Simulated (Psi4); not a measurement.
# CH3I (SMILES CI): B3LYP/def2-SVPD (core potential, sweep point 2)

Aim: the vertical ionisation energy of CH3I at B3LYP/def2-SVPD (core potential, sweep point 2), from 2 runs. 

The results are computed with Psi4 1.11.

## (1) The structure to begin with

CH3I: 5 atoms, total charge 0, spin state singlet. SMILES: `CI`. The shape is that of a PBE0-D4/def2-TZVP optimisation.

Bond lengths: C1–I2 2.129 Å, C1–H3 1.086 Å, C1–H4 1.086 Å, C1–H5 1.086 Å. Angles: I2–C1–H3 107.7°, I2–C1–H4 107.7°, I2–C1–H5 107.7°, H3–C1–H4 111.2°, H3–C1–H5 111.2°, H4–C1–H5 111.2°.

## (2) The energy at B3LYP/def2-SVPD (core potential, sweep point 2)

input.inp reads:

```
memory 1600 mb

molecule {
  0 1
  C     -0.044100    -0.162730     0.153180
  I      0.368060     1.358130    -1.278460
  H      0.760650    -0.889590     0.103440
  H     -0.088230     0.307420     1.130650
  H     -0.996380    -0.613220    -0.108810
  symmetry c1
}

set globals {
  reference            rks
  puream               true
  scf_type             pk
  dft_radial_points    99
  dft_spherical_points 590
}

energy('b3lyp/def2-SVPD')
print_variables()
```

The run is started by

```
$ psi4 -i input.inp -o input.out -n 1
```

input.out:

```text
[...]
    !!!  WARNING: ECP capability is in beta. Please check occupations closely.  !!!
[...]
  Running in c1 symmetry.
[...]
  Nuclear repulsion =   61.822912910671484
[...]
  Multiplicity = 1
[...]
  Nalpha       = 17
  Nbeta        = 17
[...]
    Number of basis functions: 79
[...]
   @RKS iter   1:  -337.21279822497183   -1.89011e+00   1.10796e-02 ADIIS/DIIS
[...]
   @RKS iter   8:  -337.67798601382123   -1.76681e-08   3.10391e-07 DIIS
[...]
    Orbital Energies [Eh]
    ---------------------
    Doubly Occupied:
       1A    -10.235899     2A     -6.841492     3A     -4.868589
       4A     -4.853484     5A     -4.853484     6A     -1.916373
       7A     -1.911477     8A     -1.911477     9A     -1.898708
      10A     -1.898708    11A     -0.757778    12A     -0.645035
      13A     -0.445769    14A     -0.445767    15A     -0.364759
      16A     -0.259442    17A     -0.259442
[...]
  @RKS Final Energy:  -337.67798601382123
   => Energetics <=
    Nuclear Repulsion Energy =             61.8229129106714836
    One-Electron Energy =                -693.7497519495102551
    Two-Electron Energy =                 317.6127182946189578
    DFT Exchange-Correlation Energy =     -23.3638652696013729
    Empirical Dispersion Energy =           0.0000000000000000
    VV10 Nonlocal Energy =                  0.0000000000000000
    Total Energy =                       -337.6779860138212257
[...]
 Multipole Moments:
 ------------------------------------------------------------------------------------
     Multipole            Electronic (a.u.)      Nuclear  (a.u.)        Total (a.u.)
 ------------------------------------------------------------------------------------
 L = 1.  Multiply by 2.5417464519 to convert [e a0] to [Debye]
 Dipole X            :          4.3547262           -4.4814188           -0.1266926
 Dipole Y            :         16.0688023          -16.5362928           -0.4674905
 Dipole Z            :        -15.1261766           15.5662439            0.4400673
 Magnitude           :                                                    0.6544139
[...]
```

Run time: 11 s. Hardware: 1 thread of Intel Xeon at 2.70GHz, shared host; peak memory 0.9 GiB.

## (3) The doublet cation at the same level

calc.dat reads:

```
memory 1600 mb

molecule {
  1 2
  C     -0.044100    -0.162730     0.153180
  I      0.368060     1.358130    -1.278460
  H      0.760650    -0.889590     0.103440
  H     -0.088230     0.307420     1.130650
  H     -0.996380    -0.613220    -0.108810
  units angstrom
  symmetry c1
}

set reference uks
set puream true
set scf_type pk
set dft_radial_points 99
set dft_spherical_points 590
set maxiter 100

energy('b3lyp/def2-SVPD')
```

The run is started by

```
$ psi4 calc.dat calc.out -n 1
```

calc.out:

```text
[...]
    !!!  WARNING: ECP capability is in beta. Please check occupations closely.  !!!
[...]
  Running in c1 symmetry.
[...]
  Nuclear repulsion =   61.822912910671484
[...]
  Multiplicity = 2
[...]
  Nalpha       = 17
  Nbeta        = 16
[...]
    Number of basis functions: 79
[...]
   @UKS iter   1:  -337.02042036569088   -1.69773e+00   8.94893e-03 DIIS/ADIIS
[...]
   @UKS iter   9:  -337.31827360936086   -3.28694e-08   8.03957e-07 DIIS
[...]
   @S^2 Observed:                7.519940384E-01
[...]
    Orbital Energies [Eh]
    ---------------------
    Alpha Occupied:
       1A    -10.465650     2A     -7.157866     3A     -5.185529
       4A     -5.176772     5A     -5.161734     6A     -2.234841
       7A     -2.233765     8A     -2.221130     9A     -2.214587
      10A     -2.212181    11A     -1.030736    12A     -0.904002
      13A     -0.676212    14A     -0.666111    15A     -0.623477
      16A     -0.570561    17A     -0.531713
    Alpha Virtual:
      18A     -0.279734    19A     -0.169520    20A     -0.123785
      21A     -0.121822    22A     -0.111541    23A     -0.108890
      24A     -0.106053    25A     -0.092289    26A     -0.079385
[...]
  @UKS Final Energy:  -337.31827360936086
   => Energetics <=
    Nuclear Repulsion Energy =             61.8229129106714836
    One-Electron Energy =                -684.0798135061420453
    Two-Electron Energy =                 308.0682388236023144
    DFT Exchange-Correlation Energy =     -23.1296118374925683
    Empirical Dispersion Energy =           0.0000000000000000
    VV10 Nonlocal Energy =                  0.0000000000000000
    Total Energy =                       -337.3182736093608582
[...]
 Multipole Moments:
 ------------------------------------------------------------------------------------
     Multipole            Electronic (a.u.)      Nuclear  (a.u.)        Total (a.u.)
 ------------------------------------------------------------------------------------
 L = 1.  Multiply by 2.5417464519 to convert [e a0] to [Debye]
 Dipole X            :          4.2749905           -4.4814188           -0.2064283
 Dipole Y            :         15.7980314          -16.5362928           -0.7382614
 Dipole Z            :        -14.8554300           15.5662439            0.7108139
 Magnitude           :                                                    1.0454181
[...]
```

It took 18 s on 1 thread of Intel Xeon at 2.70GHz, shared host; peak memory 0.9 GiB.

## (4) Results

At B3LYP/def2-SVPD (core potential, sweep point 2):

| quantity | value |
| --- | --- |
| singlet CH3I: total energy | -337.67799 Eh |
| singlet CH3I: dipole moment | 1.66 D |
| singlet CH3I: HOMO energy | -7.06 eV |
| singlet CH3I: LUMO energy | -1.16 eV |
| singlet CH3I: HOMO–LUMO gap | 5.90 eV |
| doublet cation: total energy | -337.31827 Eh |
| doublet cation: HOMO energy (highest over α and β) | -14.15 eV |
| doublet cation: LUMO energy (lowest over α and β) | -12.54 eV |
| doublet cation: ⟨S²⟩ | 0.752 |
| vertical ionisation energy (to the doublet cation) | 9.788 eV |

**Reading.** The vertical ionisation energy comes to 9.79 eV (944 kJ/mol). −ε(HOMO) before ionisation, 7.06 eV, is 2.73 eV below this ionisation energy.
